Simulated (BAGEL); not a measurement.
# BSiH3Cl2 (BCl2(SiH3)) at HF/6-31G(d) (density fitting with qzvpp-jkfit, spherical functions)

Aim: the vertical singlet–triplet gap of BSiH3Cl2 (BCl2(SiH3)) at HF/6-31G* (density fitting with qzvpp-jkfit, spherical functions), from 2 runs. 

Program for the calculation: BAGEL 1.2.2.

27 further runs of the same task are left out: 2 that didn't finish, 25 set aside as unsound or not needed.

## (1) The system as given

BSiH3Cl2: 7 atoms, total charge 0, spin state singlet. SMILES: `[SiH3]B(Cl)Cl`. Geometry: relaxed at GFN2-xTB.

Bond lengths: B1–Cl2 1.723 Å, B1–Cl3 1.722 Å, B1–Si4 1.995 Å, Si4–H5 1.465 Å, Si4–H6 1.465 Å, Si4–H7 1.467 Å. Angles: Cl2–B1–Cl3 116.4°, Cl2–B1–Si4 121.7°, Cl3–B1–Si4 121.9°, B1–Si4–H5 112.4°, B1–Si4–H6 112.3°, B1–Si4–H7 111.2°, H5–Si4–H6 107.4°, H5–Si4–H7 106.6°, H6–Si4–H7 106.6°.

## (2) A single-point energy at HF/6-31G(d) (density fitting with qzvpp-jkfit, spherical functions)

The input, calc.json:

```json
{ "bagel" : [

{
  "title" : "molecule",
  "basis" : "6-31gs.json",
  "df_basis" : "qzvpp-jkfit",
  "angstrom" : true,
  "geometry" : [
    { "atom" : "B", "xyz" : [       0.554390,       0.967680,       0.012110 ] },
    { "atom" : "Cl", "xyz" : [       2.276820,       1.023870,       0.033760 ] },
    { "atom" : "Cl", "xyz" : [      -0.259470,       2.484680,      -0.035890 ] },
    { "atom" : "Si", "xyz" : [      -0.439010,      -0.762310,       0.007960 ] },
    { "atom" : "H", "xyz" : [      -1.760140,      -0.648710,       0.630900 ] },
    { "atom" : "H", "xyz" : [       0.287620,      -1.822410,       0.711320 ] },
    { "atom" : "H", "xyz" : [      -0.660210,      -1.242790,      -1.360160 ] }
  ]
},

{ "title" : "hf" },

{ "title" : "print", "file" : "orbitals.molden", "orbitals" : true }

]}
```

The basis set 6-31G* is read from a file made from the Basis Set Exchange's data (not shown).

Started as:

```console
$ BAGEL_NUM_THREADS=1 BAGEL calc.json > calc.out
```

Log:

```text
* using 1 threads per process

  ===============================================================
  ===============================================================

  *** Geometry ***

  { "atom" : "B", "xyz" : [      1.047645,      1.828650,      0.022885 ] },
  { "atom" : "Cl", "xyz" : [      4.302566,      1.934834,      0.063797 ] },
  { "atom" : "Cl", "xyz" : [     -0.490327,      4.695365,     -0.067822 ] },
  { "atom" : "Si", "xyz" : [     -0.829609,     -1.440557,      0.015042 ] },
  { "atom" : "H", "xyz" : [     -3.326183,     -1.225884,      1.192228 ] },
  { "atom" : "H", "xyz" : [      0.543523,     -3.443856,      1.344200 ] },
  { "atom" : "H", "xyz" : [     -1.247616,     -2.348533,     -2.570330 ] },

  Number of auxiliary basis functions:      513

  Since a DF basis is specified, we compute 2- and 3-index integrals:
    o Being stored without compression. Storage requirement is 0.022 GB

  Number of basis functions:       74
  Number of electrons      :       56

    * METHOD: MOLECULE                             0.28

  *** RHF ***

  === Nuclear Repulsion ===
   232.7810375599

      * DIIS with orbital gradients will be used.

  === RHF iteration (6-31gs.json) ===
      0      -1234.30257584          0.00867994           0.09
      1      -1234.36047641          0.00360570           0.08
      2      -1234.36831993          0.00135756           0.08
      3      -1234.36965507          0.00019728           0.08
      4      -1234.36969511          0.00005928           0.08
      5      -1234.36969996          0.00001355           0.08
      6      -1234.36970020          0.00000372           0.08
      7      -1234.36970022          0.00000108           0.08
      8      -1234.36970022          0.00000022           0.08
      9      -1234.36970022          0.00000005           0.08
     10      -1234.36970022          0.00000001           0.08
     11      -1234.36970022          0.00000000           0.08
    * SCF iteration converged.

    * Permanent dipole moment:
           (    0.128685,     0.215944,    -0.012756) a.u.

    * METHOD: HF                                   1.17

    * METHOD: PRINT                                0.01

  ===============================================================
```

Run time: 1.6 s. Hardware: 1 thread of Arm Neoverse V1, shared host; peak memory 0.12 GiB.

## (3) The triplet

The input, input.json:

```json
{ "bagel" : [

{
  "title" : "molecule",
  "basis" : "6-31gs.json",
  "df_basis" : "qzvpp-jkfit",
  "angstrom" : true,
  "geometry" : [
    { "atom" : "B", "xyz" : [       0.554390,       0.967680,       0.012110 ] },
    { "atom" : "Cl", "xyz" : [       2.276820,       1.023870,       0.033760 ] },
    { "atom" : "Cl", "xyz" : [      -0.259470,       2.484680,      -0.035890 ] },
    { "atom" : "Si", "xyz" : [      -0.439010,      -0.762310,       0.007960 ] },
    { "atom" : "H", "xyz" : [      -1.760140,      -0.648710,       0.630900 ] },
    { "atom" : "H", "xyz" : [       0.287620,      -1.822410,       0.711320 ] },
    { "atom" : "H", "xyz" : [      -0.660210,      -1.242790,      -1.360160 ] }
  ]
},

{
  "title" : "uhf",
  "nopen" : 2
},

{
  "title" : "print",
  "file" : "orbitals.molden",
  "orbitals" : true
}

]}
```

The basis set 6-31G* is read from a file made from the Basis Set Exchange's data (not shown).

Started as:

```console
$ BAGEL_NUM_THREADS=1 BAGEL input.json > input.out
```

Log:

```text
* using 1 threads per process

  ===============================================================
  ===============================================================

  *** Geometry ***

  { "atom" : "B", "xyz" : [      1.047645,      1.828650,      0.022885 ] },
  { "atom" : "Cl", "xyz" : [      4.302566,      1.934834,      0.063797 ] },
  { "atom" : "Cl", "xyz" : [     -0.490327,      4.695365,     -0.067822 ] },
  { "atom" : "Si", "xyz" : [     -0.829609,     -1.440557,      0.015042 ] },
  { "atom" : "H", "xyz" : [     -3.326183,     -1.225884,      1.192228 ] },
  { "atom" : "H", "xyz" : [      0.543523,     -3.443856,      1.344200 ] },
  { "atom" : "H", "xyz" : [     -1.247616,     -2.348533,     -2.570330 ] },

  Number of auxiliary basis functions:      513

  Since a DF basis is specified, we compute 2- and 3-index integrals:
    o Being stored without compression. Storage requirement is 0.022 GB

  Number of basis functions:       74
  Number of electrons      :       56

    * METHOD: MOLECULE                             0.28

  *** Open-shell HF ***

  === Nuclear Repulsion ===
   232.7810375599

      * DIIS with orbital gradients will be used.

  === UHF iteration (6-31gs.json) ===
      0      -1234.13376718          0.01602000           0.17
      1      -1234.19868855          0.00640868           0.17
      2      -1234.20835867          0.00295268           0.17
      3      -1234.21056641          0.00135365           0.17
      4      -1234.21155548          0.00048429           0.16
      5      -1234.21175944          0.00025551           0.17
      6      -1234.21185839          0.00007805           0.16
      7      -1234.21187063          0.00003699           0.16
      8      -1234.21187402          0.00000785           0.17
      9      -1234.21187417          0.00000275           0.17
     10      -1234.21187421          0.00000098           0.17
     11      -1234.21187422          0.00000043           0.17
     12      -1234.21187422          0.00000023           0.17
     13      -1234.21187422          0.00000008           0.17
     14      -1234.21187422          0.00000003           0.16
     15      -1234.21187422          0.00000002           0.17
     16      -1234.21187422          0.00000001           0.16
    * SCF iteration converged.

    * S^2 (UHF) is 2.0131

    * Permanent dipole moment:
           (    0.616461,     1.065097,    -0.019586) a.u.

    * METHOD: UHF                                  3.03

    * METHOD: PRINT                                0.01

  ===============================================================
```

Run time: 3.6 s. Hardware: 1 thread of Arm Neoverse V1, shared host; peak memory 0.12 GiB.

## (4) Summary of results

Level: HF/6-31G* (density fitting with qzvpp-jkfit, spherical functions).

| quantity | value |
| --- | --- |
| singlet: total energy | -1234.36970 Eh |
| singlet: dipole moment | 0.64 D |
| singlet: HOMO energy | -11.56 eV |
| singlet: LUMO energy | 1.49 eV |
| singlet: HOMO–LUMO gap | 13.05 eV |
| triplet: total energy | -1234.21187 Eh |
| triplet: dipole moment | 3.13 D |
| triplet: ⟨S²⟩ | 2.013 |
| vertical energy of the triplet above the singlet | 4.295 eV |

At this shape the triplet lies 4.29 eV (99 kcal/mol) above the singlet.
